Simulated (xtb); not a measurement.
# GFN1-xTB run of C2H10BOSi− (SMILES [BH3-]C[SiH2]OC)

We compute the energy of C2H10BOSi−. 

The results are computed with xtb 6.7.1 later snapshot.

2 further runs of the same task are left out: 2 set aside as unsound or not needed.

**1. The structure to begin with**

The species is C2H10BOSi− (15 atoms), meant as a singlet with charge -1. As SMILES, `[BH3-]C[SiH2]OC`. The shape is that of a GFN2-xTB optimisation. This is one conformer, not always the lowest.

Bond lengths: B1–C2 1.681 Å, C2–Si3 1.869 Å, Si3–O4 1.653 Å, O4–C5 1.388 Å, B1–H6 1.224 Å, B1–H7 1.228 Å, B1–H8 1.218 Å, C2–H9 1.099 Å, C2–H10 1.096 Å, Si3–H11 1.501 Å, Si3–H12 1.471 Å, C5–H13 1.093 Å, C5–H14 1.096 Å, C5–H15 1.098 Å. Some angles: B1–C2–Si3 117.6°, C2–Si3–O4 116.6°, Si3–O4–C5 124.1°, B1–C2–H9 108.1°, B1–C2–H10 108.2°, Si3–C2–H9 108.3°, Si3–C2–H10 108.8°, C2–B1–H6 108.5°, C2–B1–H7 110.8°, C2–B1–H8 110.4°.

**2. A single-point energy at GFN1-xTB**

input.inp

```
$scc
   guess=gasteiger
$end
```

start.xyz

```xyz
15
C2H10BOSi
B     -1.47988     0.94940     0.85554
C      0.13505     0.59668     1.16262
Si     0.78247    -1.06045     0.58897
O      0.68481    -1.37361    -1.03074
C      0.54081    -0.39475    -2.00486
H     -1.71892     2.07177     1.28004
H     -1.70690     0.93611    -0.35104
H     -2.20460     0.14242     1.41042
H      0.75013     1.38443     0.70487
H      0.30507     0.68707     2.24121
H      2.24597    -1.23590     0.87477
H      0.15733    -2.29110     1.09600
H     -0.23758     0.31890    -1.72409
H      0.26569    -0.88343    -2.94598
H      1.48056     0.15247    -2.15774
```

Started as:

```console
xtb start.xyz -c -1 --gfn 1 -I input.inp > xtb.out
```

Standard output:

```text
* xtb version 6.7.1
[...]
          :  # basis functions                  46          :
[...]
          :  # electrons                        32          :
[...]
          :  Hamiltonian                  GFN1-xTB          :
[...]
          :  net charge                         -1          :
          :  unpaired electrons                  0          :
[...]
   *** convergence criteria satisfied after 10 iterations ***
[...]
         ::                     SUMMARY                     ::
         :::::::::::::::::::::::::::::::::::::::::::::::::::::
         :: total energy             -17.834606875927 Eh    ::
         :: gradient norm              0.042823723190 Eh/a0 ::
         :: HOMO-LUMO gap              5.192154580298 eV    ::
         ::.................................................::
         :: SCC energy               -17.995858318805 Eh    ::
         :: -> electrostatic           0.146804231344 Eh    ::
         :: repulsion energy           0.166429475137 Eh    ::
         :: dispersion energy         -0.005178032260 Eh    ::
         :: halogen bond corr.         0.000000000000 Eh    ::
         :: add. restraining           0.000000000000 Eh    ::
         :: total charge              -1.000000000000 e     ::
         :::::::::::::::::::::::::::::::::::::::::::::::::::::
[...]
        16        2.0000           -0.1983783              -5.3981 (HOMO)
        17                         -0.0075702              -0.2060 (LUMO)
[...]
     #   Z sym  total        # sym  WBO       # sym  WBO       # sym  WBO
 ---------------------------------------------------------------------------
     1   5      3.766 --     8      0.946     6      0.943     7      0.919
                             2      0.835
     2   6      3.926 --     3      1.173    10      0.930     9      0.920
                             1      0.835
     3  14      4.584 --     4      1.259     2      1.173    12      0.941
                            11      0.934
     4   8      2.283 --     3      1.259     5      0.938
     5   6      3.922 --    15      0.987    14      0.986    13      0.972
                             4      0.938
     6   1      0.979 --     1      0.943
     7   1      0.976 --     1      0.919
     8   1      0.976 --     1      0.946
     9   1      1.014 --     2      0.920
[...]
          | TOTAL ENERGY              -17.834606875927 Eh   |
          | GRADIENT NORM               0.042823723190 Eh/α |
          | HOMO-LUMO GAP               5.192154580298 eV   |
           -------------------------------------------------
[...]
```

Standard error:

```text
normal termination of xtb
```

Wall time 0.025 s (1 thread of Arm Neoverse V2, shared host).

**3. Outcome**

At GFN1-xTB:

| quantity | value |
| --- | --- |
| total energy | -17.83461 Eh |
| HOMO energy | -5.40 eV |
| LUMO energy | -0.21 eV |
| HOMO–LUMO gap | 5.19 eV |
| dispersion energy | -13.59 kJ/mol |

What this shows: Mulliken charges run from -0.43 on O4 to +0.25 on Si3.
